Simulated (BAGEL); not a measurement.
# CHAuOS (Au(CO)(SH)), step by step

Wanted: energy and forces (RI-MP2/ANO-RCC-MB), then energy and forces (RI-MP2/ANO-RCC-VDZ), then energy and gradient (RI-MP2/ANO-RCC-VDZP) of CHAuOS (Au(CO)(SH)). 

Program for the calculation: BAGEL 1.2.2.

### Step 1. Starting point

CHAuOS: 5 atoms, total charge 0, spin state singlet. As SMILES, `[O+]#[C-]->[Au][SH]`. Geometry: a GFN2-xTB relaxation, a rough one for these elements and not checked as a minimum.

Bond lengths: Au1–C2 1.872 Å, C2–O3 1.135 Å, Au1–S4 2.248 Å, S4–H5 1.317 Å. Angles: Au1–C2–O3 159.0°, C2–Au1–S4 173.3°, Au1–S4–H5 99.3°.

### Step 2. Energy and forces at RI-MP2/ANO-RCC-MB (DKH2, density fitting with AutoAux, property dipole) (run 1)

File input.json:

```json
{ "bagel" : [

{
  "title" : "molecule",
  "basis" : "ano-rcc-mb.json",
  "df_basis" : "ano-rcc-mb-autoaux.json",
  "angstrom" : true,
  "dkh" : true,
  "geometry" : [
    { "atom" : "Au", "xyz" : [       0.391480,       0.224510,      -0.033990 ] },
    { "atom" : "C", "xyz" : [       0.282420,       0.234090,       1.834440 ] },
    { "atom" : "O", "xyz" : [      -0.128570,       0.030110,       2.872730 ] },
    { "atom" : "S", "xyz" : [       0.300250,       0.074180,      -2.274640 ] },
    { "atom" : "H", "xyz" : [      -0.845580,      -0.562880,      -2.398540 ] }
  ]
},

{
  "title" : "force",
  "method" : [
    {
      "title" : "mp2",
      "ncore" : 37
    }
  ]
}

]}
```

The basis set ANO-RCC-MB is read from a file made from the Basis Set Exchange's data (not shown).

Launch:

```bash
BAGEL_NUM_THREADS=1 BAGEL input.json > input.out
```

Standard output:

```text
* using 1 threads per process

  ===============================================================
  ===============================================================

  *** Geometry ***

  { "atom" : "Au", "xyz" : [      0.739790,      0.424262,     -0.064232 ] },
  { "atom" : "C", "xyz" : [      0.533696,      0.442366,      3.466589 ] },
  { "atom" : "O", "xyz" : [     -0.242962,      0.056900,      5.428673 ] },
  { "atom" : "S", "xyz" : [      0.567390,      0.140180,     -4.298447 ] },
  { "atom" : "H", "xyz" : [     -1.597915,     -1.063689,     -4.532584 ] },

  Number of auxiliary basis functions:      968

  Since a DF basis is specified, we compute 2- and 3-index integrals:
    o Being stored without compression. Storage requirement is 0.031 GB

  Number of basis functions:       63
  Number of electrons      :      110

    * METHOD: MOLECULE                             1.94

  The gradients will be computed analytically.

  *** RHF ***

  === Nuclear Repulsion ===
   615.4382328934

      * DIIS with orbital gradients will be used.

  === RHF iteration (ano-rcc-mb.json) ===
      0     -19504.43435286          0.02498475           0.45
      1     -19504.70608367          0.00685064           0.45
      2     -19504.74953623          0.00229124           0.46
      3     -19504.75452116          0.00054726           0.45
      4     -19504.75489777          0.00012337           0.45
      5     -19504.75495002          0.00002057           0.44
      6     -19504.75495156          0.00000465           0.43
      7     -19504.75495164          0.00000165           0.43
      8     -19504.75495164          0.00000070           0.44
      9     -19504.75495164          0.00000024           0.44
     10     -19504.75495164          0.00000013           0.44
     11     -19504.75495164          0.00000005           0.44
     12     -19504.75495164          0.00000001           0.44
     13     -19504.75495165          0.00000001           0.44
    * SCF iteration converged.

    * Permanent dipole moment:
           (    0.141382,    -0.003749,    -1.708415) a.u.

  === DF-MP2 calculation ===

    * freezing 37 orbitals

      MP2 correlation energy:   -0.1815671010

    * Permanent dipole moment: MP2 unrelaxed
           (    0.169671,     0.012898,    -1.722329) a.u.

  === Z-vector iteration ===

      0     0.00084400898431           0.05
      1     0.00016383267389           0.05
      2     0.00003804161697           0.05
      3     0.00000825973188           0.05
      4     0.00000210276205           0.06
      5     0.00000070902867           0.05
      6     0.00000024159901           0.05
      7     0.00000006325419           0.05
      8     0.00000001742534           0.06
      9     0.00000000300659           0.06

    * Permanent dipole moment: MP2 relaxed
           (    0.222188,     0.049577,    -1.621815) a.u.

  * Nuclear energy gradient

    o Atom   0
        x         -0.0076983599
        y         -0.0040372351
        z          0.0156261085
    o Atom   1
        x         -0.1023984867
        y         -0.0518415778
        z          0.2335820696
    o Atom   2
        x          0.1091810421
        y          0.0533912441
        z         -0.2953456229
    o Atom   3
        x         -0.0736433702
        y         -0.0389696948
        z          0.0381361293
    o Atom   4
        x          0.0745591739
        y          0.0414572535
        z          0.0080013161

    * METHOD: FORCE                               29.56

  ===============================================================
```

It took 32 s on 1 thread of Arm Neoverse V2, shared host; peak memory 0.48 GiB.

### Step 3. Energy and forces at RI-MP2/ANO-RCC-VDZ (DKH2, density fitting with AutoAux, property dipole) (run 2)

File calc.json:

```json
{ "bagel": [

{
  "title": "molecule",
  "basis": "ano-rcc-vdz.json",
  "df_basis": "ano-rcc-vdz-autoaux.json",
  "angstrom": "true",
  "dkh": "true",
  "geometry": [
    { "atom": "Au", "xyz": [    0.391480,    0.224510,   -0.033990 ] },
    { "atom": "C", "xyz": [    0.282420,    0.234090,    1.834440 ] },
    { "atom": "O", "xyz": [   -0.128570,    0.030110,    2.872730 ] },
    { "atom": "S", "xyz": [    0.300250,    0.074180,   -2.274640 ] },
    { "atom": "H", "xyz": [   -0.845580,   -0.562880,   -2.398540 ] }
  ]
},
{
  "title": "force",
  "method": [
    {
      "title": "mp2",
      "ncore": 37
    }
  ]
}

]}
```

The basis set ANO-RCC-VDZ is read from a file made from the Basis Set Exchange's data (not shown).

Launch:

```bash
BAGEL_NUM_THREADS=1 BAGEL calc.json > calc.out
```

Standard output:

```text
* using 1 threads per process

  ===============================================================
  ===============================================================

  *** Geometry ***

  { "atom" : "Au", "xyz" : [      0.739790,      0.424262,     -0.064232 ] },
  { "atom" : "C", "xyz" : [      0.533696,      0.442366,      3.466589 ] },
  { "atom" : "O", "xyz" : [     -0.242962,      0.056900,      5.428673 ] },
  { "atom" : "S", "xyz" : [      0.567390,      0.140180,     -4.298447 ] },
  { "atom" : "H", "xyz" : [     -1.597915,     -1.063689,     -4.532584 ] },

  Number of auxiliary basis functions:      968

  Since a DF basis is specified, we compute 2- and 3-index integrals:
    o Being stored without compression. Storage requirement is 0.056 GB

  Number of basis functions:       85
  Number of electrons      :      110

    * METHOD: MOLECULE                             1.99

  The gradients will be computed analytically.

  *** RHF ***

  === Nuclear Repulsion ===
   615.4382328934

      * DIIS with orbital gradients will be used.

  === RHF iteration (ano-rcc-vdz.json) ===
      0     -19502.27425063          0.08850313           0.62
      1     -19499.62058343          0.09270099           0.65
      2     -19504.48141761          0.02679730           0.65
      3     -19504.88138071          0.00776752           0.65
      4     -19504.91173555          0.00306298           0.66
      5     -19504.91796019          0.00037952           0.65
      6     -19504.91814446          0.00010819           0.66
      7     -19504.91815940          0.00002837           0.66
      8     -19504.91816082          0.00001024           0.67
      9     -19504.91816104          0.00000571           0.66
     10     -19504.91816109          0.00000269           0.67
     11     -19504.91816111          0.00000142           0.67
     12     -19504.91816111          0.00000071           0.67
     13     -19504.91816111          0.00000032           0.66
     14     -19504.91816111          0.00000015           0.66
     15     -19504.91816111          0.00000006           0.66
     16     -19504.91816111          0.00000004           0.67
     17     -19504.91816112          0.00000002           0.66
     18     -19504.91816111          0.00000001           0.66
     19     -19504.91816111          0.00000000           0.67
    * SCF iteration converged.

    * Permanent dipole moment:
           (    0.218150,     0.037583,    -1.773054) a.u.

  === DF-MP2 calculation ===

    * freezing 37 orbitals

      MP2 correlation energy:   -0.4662004216

    * Permanent dipole moment: MP2 unrelaxed
           (    0.240873,     0.052645,    -1.747987) a.u.

  === Z-vector iteration ===

      0     0.00102551483711           0.11
      1     0.00024312760839           0.11
      2     0.00008132135017           0.11
      3     0.00002931032130           0.11
      4     0.00000836484896           0.11
      5     0.00000240825237           0.11
      6     0.00000092222944           0.11
      7     0.00000027788850           0.11
      8     0.00000009376951           0.11
      9     0.00000003685415           0.11
     10     0.00000000921017           0.11

    * Permanent dipole moment: MP2 relaxed
           (    0.319592,     0.112572,    -1.464284) a.u.

  * Nuclear energy gradient

    o Atom   0
        x         -0.0069714777
        y         -0.0039505331
        z          0.0053922015
    o Atom   1
        x         -0.0230046475
        y         -0.0113003505
        z          0.0611815786
    o Atom   2
        x          0.0290016858
        y          0.0134652797
        z         -0.0960537947
    o Atom   3
        x         -0.0358453842
        y         -0.0187481669
        z          0.0242256039
    o Atom   4
        x          0.0368198228
        y          0.0205337607
        z          0.0052544106

    * METHOD: FORCE                               38.86

  ===============================================================
```

It took 41 s on 1 thread of Arm Neoverse V2, shared host; peak memory 0.61 GiB.

### Step 4. Energy and gradient at RI-MP2/ANO-RCC-VDZP (DKH2, density fitting with AutoAux, property dipole) (run 3)

File mp2.json:

```json
{ "bagel": [

{
  "title": "molecule",
  "basis": "ano-rcc-vdzp.json",
  "df_basis": "ano-rcc-vdzp-autoaux.json",
  "angstrom": true,
  "dkh": true,
  "geometry": [
    { "atom": "Au", "xyz": [    0.391480,    0.224510,   -0.033990 ] },
    { "atom": "C", "xyz": [    0.282420,    0.234090,    1.834440 ] },
    { "atom": "O", "xyz": [   -0.128570,    0.030110,    2.872730 ] },
    { "atom": "S", "xyz": [    0.300250,    0.074180,   -2.274640 ] },
    { "atom": "H", "xyz": [   -0.845580,   -0.562880,   -2.398540 ] }
  ]
},
{
  "title": "force",
  "method": [
    {
      "title": "mp2",
      "ncore": 37
    }
  ]
}

]}
```

The basis set ANO-RCC-VDZP is read from a file made from the Basis Set Exchange's data (not shown).

Launch:

```bash
BAGEL_NUM_THREADS=1 BAGEL mp2.json > mp2.out
```

Standard output:

```text
* using 1 threads per process

  ===============================================================
  ===============================================================

  *** Geometry ***

  { "atom" : "Au", "xyz" : [      0.739790,      0.424262,     -0.064232 ] },
  { "atom" : "C", "xyz" : [      0.533696,      0.442366,      3.466589 ] },
  { "atom" : "O", "xyz" : [     -0.242962,      0.056900,      5.428673 ] },
  { "atom" : "S", "xyz" : [      0.567390,      0.140180,     -4.298447 ] },
  { "atom" : "H", "xyz" : [     -1.597915,     -1.063689,     -4.532584 ] },

  Number of auxiliary basis functions:     1155

  Since a DF basis is specified, we compute 2- and 3-index integrals:
    o Being stored without compression. Storage requirement is 0.112 GB

  Number of basis functions:      110
  Number of electrons      :      110

    * METHOD: MOLECULE                             3.58

  The gradients will be computed analytically.

  *** RHF ***

  === Nuclear Repulsion ===
   615.4382328934

      * DIIS with orbital gradients will be used.

  === RHF iteration (ano-rcc-vdzp.json) ===
      0     -19501.71112179          0.08125054           1.18
      1     -19498.55569934          0.10064401           1.20
      2     -19504.72681343          0.01945381           1.20
      3     -19505.02318245          0.00435702           1.20
      4     -19505.03638942          0.00206714           1.19
      5     -19505.04004846          0.00041988           1.19
      6     -19505.04025911          0.00015792           1.21
      7     -19505.04030184          0.00004609           1.21
      8     -19505.04030683          0.00001299           1.21
      9     -19505.04030723          0.00000778           1.20
     10     -19505.04030733          0.00000375           1.22
     11     -19505.04030736          0.00000120           1.22
     12     -19505.04030738          0.00000069           1.20
     13     -19505.04030737          0.00000035           1.20
     14     -19505.04030735          0.00000017           1.22
     15     -19505.04030736          0.00000009           1.21
     16     -19505.04030736          0.00000005           1.15
     17     -19505.04030738          0.00000003           1.17
     18     -19505.04030737          0.00000001           1.20
     19     -19505.04030736          0.00000001           1.20
    * SCF iteration converged.

    * Permanent dipole moment:
           (    0.103070,    -0.016268,    -1.592569) a.u.

  === DF-MP2 calculation ===

    * freezing 37 orbitals

      MP2 correlation energy:   -0.9124796228

    * Permanent dipole moment: MP2 unrelaxed
           (    0.127322,    -0.000977,    -1.573849) a.u.

  === Z-vector iteration ===

      0     0.00096909251460           0.21
      1     0.00024171425721           0.22
      2     0.00006942896366           0.21
      3     0.00002580432826           0.21
      4     0.00000818698550           0.21
      5     0.00000259609563           0.22
      6     0.00000079280265           0.22
      7     0.00000031535403           0.22
      8     0.00000009078107           0.22
      9     0.00000002834810           0.21
     10     0.00000001106363           0.21
     11     0.00000000500152           0.21

    * Permanent dipole moment: MP2 relaxed
           (    0.195628,     0.052485,    -1.293249) a.u.

  * Nuclear energy gradient

    o Atom   0
        x         -0.0026298250
        y         -0.0012945708
        z          0.0087941576
    o Atom   1
        x         -0.0009907382
        y          0.0006588639
        z          0.0309846571
    o Atom   2
        x          0.0063814294
        y          0.0020927006
        z         -0.0425079669
    o Atom   3
        x         -0.0211840283
        y         -0.0115317420
        z          0.0045913408
    o Atom   4
        x          0.0184231614
        y          0.0100747381
        z         -0.0018621896

    * METHOD: FORCE                               66.39

  ===============================================================
```

It took 70 s on 1 thread of Arm Neoverse V2, shared host; peak memory 0.94 GiB.

### Step 5. Results

| quantity | value |
| --- | --- |
| run 1, RI-MP2/ANO-RCC-MB: total energy | -19504.93652 Eh |
| run 1, RI-MP2/ANO-RCC-MB: dipole moment (of the density that the program reports) | 4.16 D |
| run 1, RI-MP2/ANO-RCC-MB: correlation energy (37 core orbitals frozen) | -181.6 mEh |
| run 1, RI-MP2/ANO-RCC-MB: largest force on an atom | 16.423 eV/Å |
| run 2, RI-MP2/ANO-RCC-VDZ: total energy | -19505.38436 Eh |
| run 2, RI-MP2/ANO-RCC-VDZ: dipole moment (of the density that the program reports) | 3.82 D |
| run 2, RI-MP2/ANO-RCC-VDZ: correlation energy (37 core orbitals frozen) | -466.2 mEh |
| run 2, RI-MP2/ANO-RCC-VDZ: largest force on an atom | 5.206 eV/Å |
| run 3, RI-MP2/ANO-RCC-VDZP: total energy | -19505.95279 Eh |
| run 3, RI-MP2/ANO-RCC-VDZP: dipole moment (of the density that the program reports) | 3.33 D |
| run 3, RI-MP2/ANO-RCC-VDZP: correlation energy (37 core orbitals frozen) | -912.5 mEh |
| run 3, RI-MP2/ANO-RCC-VDZP: largest force on an atom | 2.213 eV/Å |

**Reading.** The largest force (run 1, RI-MP2/ANO-RCC-MB) is 16.42 eV/Å: the shape isn't a stationary point for this species at this level. The largest force (run 3, RI-MP2/ANO-RCC-VDZP) is 2.21 eV/Å: the shape isn't a stationary point for this species at this level. The largest force (run 2, RI-MP2/ANO-RCC-VDZ) is 5.21 eV/Å: the shape isn't a stationary point for this species at this level.
